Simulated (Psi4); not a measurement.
**InCl2F (SMILES [F][In]([Cl])[Cl]): BHLYP/def2-SVP (core potential)**

What is the vertical ionisation energy of InCl2F at BHLYP/def2-SVP (core potential)? 

The results are computed with Psi4 1.11.

22 further runs of the same task are left out: 19 that didn't finish, 3 set aside as unsound or not needed.

**1. The structure to begin with**

InCl2F has 4 atoms, charge 0, and is taken as a singlet. As SMILES, `[F][In]([Cl])[Cl]`. The coordinates come from a PBE0-D4/def2-TZVP relaxation.

Bond lengths: F1–In2 1.926 Å, In2–Cl3 2.285 Å, In2–Cl4 2.285 Å. Angles: F1–In2–Cl3 117.6°, F1–In2–Cl4 117.6°, Cl3–In2–Cl4 124.8°.

**2. Energy and gradient at BHLYP/def2-SVP (core potential)**

The input, job.py:

```python
import psi4

psi4.set_memory(2200000000)
psi4.set_num_threads(1)
psi4.set_output_file('psi4.out', False)

geom = psi4.geometry("""
0 1
F      0.43633776     1.87479729     3.17266119
In     0.03609377     0.01738548     0.06727425
Cl     2.26804929    -3.65340752    -0.37000838
Cl    -2.63560103     1.64727426    -2.90828851
units au
symmetry c1
""")

options = {'basis': 'def2-SVP', 'puream': True, 'e_convergence': 1e-09, 'd_convergence': 1e-08, 'scf_type': 'pk', 'dft_radial_points': 99, 'dft_spherical_points': 590}
psi4.set_options(options)

energy_value, wavefunction = psi4.gradient('bhhlyp', molecule=geom, return_wfn=True)
psi4.oeprop(wavefunction, 'MAYER_INDICES', 'LOWDIN_CHARGES', 'MULLIKEN_CHARGES', title='BHHLYP')
print('gradient / Eh bohr^-1')
print(energy_value.np.round(6))
print(f'energy = {wavefunction.energy():.10f} Eh')
```

On the command line:

```sh
python job.py
```

psi4.out:

```text
[...]
    !!!  WARNING: ECP capability is in beta. Please check occupations closely.  !!!
[...]
  Running in c1 symmetry.
[...]
  Nuclear repulsion =  299.904224818262151
[...]
  Multiplicity = 1
[...]
  Nalpha       = 32
  Nbeta        = 32
[...]
    Number of basis functions: 76
[...]
   @RKS iter   1: -1209.89161697156715   -1.25430e+00   7.03088e-03 DIIS/ADIIS
[...]
   @RKS iter  11: -1210.00918155001045   -7.27596e-12   8.49278e-09 DIIS
[...]
    Orbital Energies [Eh]
    ---------------------
    Doubly Occupied:
       1A   -102.780084     2A   -102.780074     3A    -25.259704
       4A     -9.893705     5A     -9.893696     6A     -7.549926
       7A     -7.549915     8A     -7.544897     9A     -7.544887
      10A     -7.544455    11A     -7.544444    12A     -5.027506
      13A     -3.380991    14A     -3.374674    15A     -3.372026
      16A     -1.255949    17A     -0.984182    18A     -0.979156
      19A     -0.953141    20A     -0.950866    21A     -0.944110
      22A     -0.904775    23A     -0.898156    24A     -0.538891
      25A     -0.477694    26A     -0.472111    27A     -0.465327
      28A     -0.429669    29A     -0.409634    30A     -0.399861
      31A     -0.397382    32A     -0.394138
[...]
  @RKS Final Energy: -1210.00918155001045
   => Energetics <=
    Nuclear Repulsion Energy =            299.9042248182621506
    One-Electron Energy =               -2343.2275640733914770
    Two-Electron Energy =                 876.5103765183197311
    DFT Exchange-Correlation Energy =     -43.1962188132010709
    Empirical Dispersion Energy =           0.0000000000000000
    VV10 Nonlocal Energy =                  0.0000000000000000
    Total Energy =                      -1210.0091815500104531
[...]
 Multipole Moments:
 ------------------------------------------------------------------------------------
     Multipole            Electronic (a.u.)      Nuclear  (a.u.)        Total (a.u.)
 ------------------------------------------------------------------------------------
 L = 1.  Multiply by 2.5417464519 to convert [e a0] to [Debye]
 Dipole X            :          1.3852211           -1.4328124           -0.0475913
 Dipole Y            :          6.4294726           -6.6504950           -0.2210224
 Dipole Z            :         10.7537807          -11.1229823           -0.3692016
 Magnitude           :                                                    0.4329268
[...]
  -Total Gradient:
     Atom            X                  Y                   Z
    ------   -----------------  -----------------  -----------------
       1       -0.000321812430    -0.001494451486    -0.002500458905
       2       -0.000589565157    -0.002789897704    -0.004637607606
       3       -0.004379787197     0.007364558546     0.001060222993
       4        0.005288668315    -0.003091769176     0.006058519978
[...]
  Mulliken Charges: (a.u.)
   Center  Symbol    Alpha    Beta     Spin     Total
       1     F     4.74104  4.74104  0.00000 -0.48207
       2    IN    10.00921 10.00921  0.00000  0.98157
       3    CL     8.62487  8.62487  0.00000 -0.24974
       4    CL     8.62488  8.62488  0.00000 -0.24976
   Total alpha = 32.00000, Total beta = 32.00000, Total charge =  0.00000
  Lowdin Charges: (a.u.)
   Center  Symbol    Alpha    Beta     Spin     Total
       1     F     4.66629  4.66629  0.00000 -0.33259
       2    IN    10.31875 10.31875  0.00000  0.36250
[...]
```

On the terminal:

```text
gradient / Eh bohr^-1
[[-0.000322 -0.001494 -0.0025  ]
 [-0.00059  -0.00279  -0.004638]
 [-0.00438   0.007365  0.00106 ]
 [ 0.005289 -0.003092  0.006059]]
energy = -1210.0091815500 Eh
```

Wall time 7.2 s (1 thread of Intel Xeon 6975P-C (Granite Rapids), shared host); peak memory 0.61 GiB.

**3. The doublet cation: a single-point energy at UBHLYP/def2-SVP (core potential)**

The input, input.dat:

```
memory 2200 mb

molecule {
  1 2
  F      0.230900     0.992100     1.678900
  In     0.019100     0.009200     0.035600
  Cl     1.200200    -1.933300    -0.195800
  Cl    -1.394700     0.871700    -1.539000
  symmetry c1
}

set globals {
  basis def2-SVP
  reference uks
  puream true
  e_convergence 1e-09
  d_convergence 1e-08
  scf_type pk
  dft_radial_points 99
  dft_spherical_points 590
  maxiter 100
}

energy_value, wavefunction = energy("bhhlyp", return_wfn=True)
oeprop(wavefunction, "QUADRUPOLE", "MULLIKEN_CHARGES", "MAYER_INDICES", title="BHHLYP")
```

On the command line:

```sh
psi4 -n 1 input.dat output.dat
```

output.dat:

```text
[...]
    !!!  WARNING: ECP capability is in beta. Please check occupations closely.  !!!
[...]
  Running in c1 symmetry.
[...]
  Nuclear repulsion =  299.904224814640884
[...]
  Multiplicity = 2
[...]
  Nalpha       = 32
  Nbeta        = 31
[...]
    Number of basis functions: 76
[...]
   @UKS iter   1: -1209.46805678621536   -8.49446e-01   6.29925e-03 ADIIS/DIIS
[...]
   @UKS iter  33: -1209.56773842020675   -9.09495e-12   7.43569e-09 DIIS
[...]
   @S^2 Observed:                7.728117731E-01
[...]
    Orbital Energies [Eh]
    ---------------------
    Alpha Occupied:
       1A   -103.067236     2A   -103.067104     3A    -25.447795
       4A    -10.179064     5A    -10.178933     6A     -7.841244
       7A     -7.841103     8A     -7.830730     9A     -7.830601
      10A     -7.826875    11A     -7.826747    12A     -5.253872
      13A     -3.605522    14A     -3.602997    15A     -3.598138
      16A     -1.439245    17A     -1.238620    18A     -1.234335
      19A     -1.178864    20A     -1.174366    21A     -1.166857
      22A     -1.154988    23A     -1.150611    24A     -0.767158
      25A     -0.699587    26A     -0.699331    27A     -0.683637
      28A     -0.667638    29A     -0.653591    30A     -0.650684
      31A     -0.646434    32A     -0.643915
[...]
  @UKS Final Energy: -1209.56773842020675
   => Energetics <=
    Nuclear Repulsion Energy =            299.9042248146408838
    One-Electron Energy =               -2327.5603348030754205
    Two-Electron Energy =                 861.0824690612233780
    DFT Exchange-Correlation Energy =     -42.9940974929953938
    Empirical Dispersion Energy =           0.0000000000000000
    VV10 Nonlocal Energy =                  0.0000000000000000
    Total Energy =                      -1209.5677384202067515
[...]
 Multipole Moments:
 ------------------------------------------------------------------------------------
     Multipole            Electronic (a.u.)      Nuclear  (a.u.)        Total (a.u.)
 ------------------------------------------------------------------------------------
 L = 1.  Multiply by 2.5417464519 to convert [e a0] to [Debye]
 Dipole X            :          1.2702236           -1.4328123           -0.1625887
 Dipole Y            :          5.9013296           -6.6504950           -0.7491654
 Dipole Z            :          9.8683695          -11.1229823           -1.2546128
 Magnitude           :                                                    1.4702847
 L = 2.  Multiply by 1.3450342976 to convert [e a0^2] to [Debye ang]
 Quadrupole XX       :       -238.2347940          207.2722481          -30.9625459
 Quadrupole XY       :        204.2752475         -207.5578498           -3.2826023
[...]
  Mulliken Charges: (a.u.)
   Center  Symbol    Alpha    Beta     Spin     Total
       1     F     4.70372  4.70734 -0.00362 -0.41106
       2    IN     9.89532  9.98656 -0.09124  1.11812
       3    CL     8.70039  8.15329  0.54711  0.14632
       4    CL     8.70057  8.15281  0.54776  0.14663
   Total alpha = 32.00000, Total beta = 31.00000, Total charge =  1.00000
  Mayer Bond Indices:
  Total Bond Index:
  Irrep: 1 Size: 4 x 4
[...]
```

It took 14 s on 1 thread of Intel Xeon 6975P-C (Granite Rapids), shared host; peak memory 0.61 GiB.

**4. What came out**

Level: BHLYP/def2-SVP (core potential).

```
                                          quantity           value
                      singlet InCl2F: total energy  -1210.00918 Eh
                     singlet InCl2F: dipole moment          1.10 D
                       singlet InCl2F: HOMO energy       -10.73 eV
                       singlet InCl2F: LUMO energy        -1.94 eV
                     singlet InCl2F: HOMO–LUMO gap         8.78 eV
          singlet InCl2F: largest force on an atom      0.444 eV/Å
                      doublet cation: total energy  -1209.56774 Eh
doublet cation: HOMO energy (highest over α and β)       -15.79 eV
 doublet cation: LUMO energy (lowest over α and β)       -13.29 eV
                              doublet cation: ⟨S²⟩           0.773
vertical ionisation energy (to the doublet cation)       12.012 eV
```

Removing an electron at fixed nuclei costs 12.01 eV (277 kcal/mol). The largest force (singlet InCl2F) is 0.44 eV/Å: the shape isn't a stationary point for this species at this level. −ε(HOMO) before ionisation, 10.73 eV, is 1.29 eV below this ionisation energy.
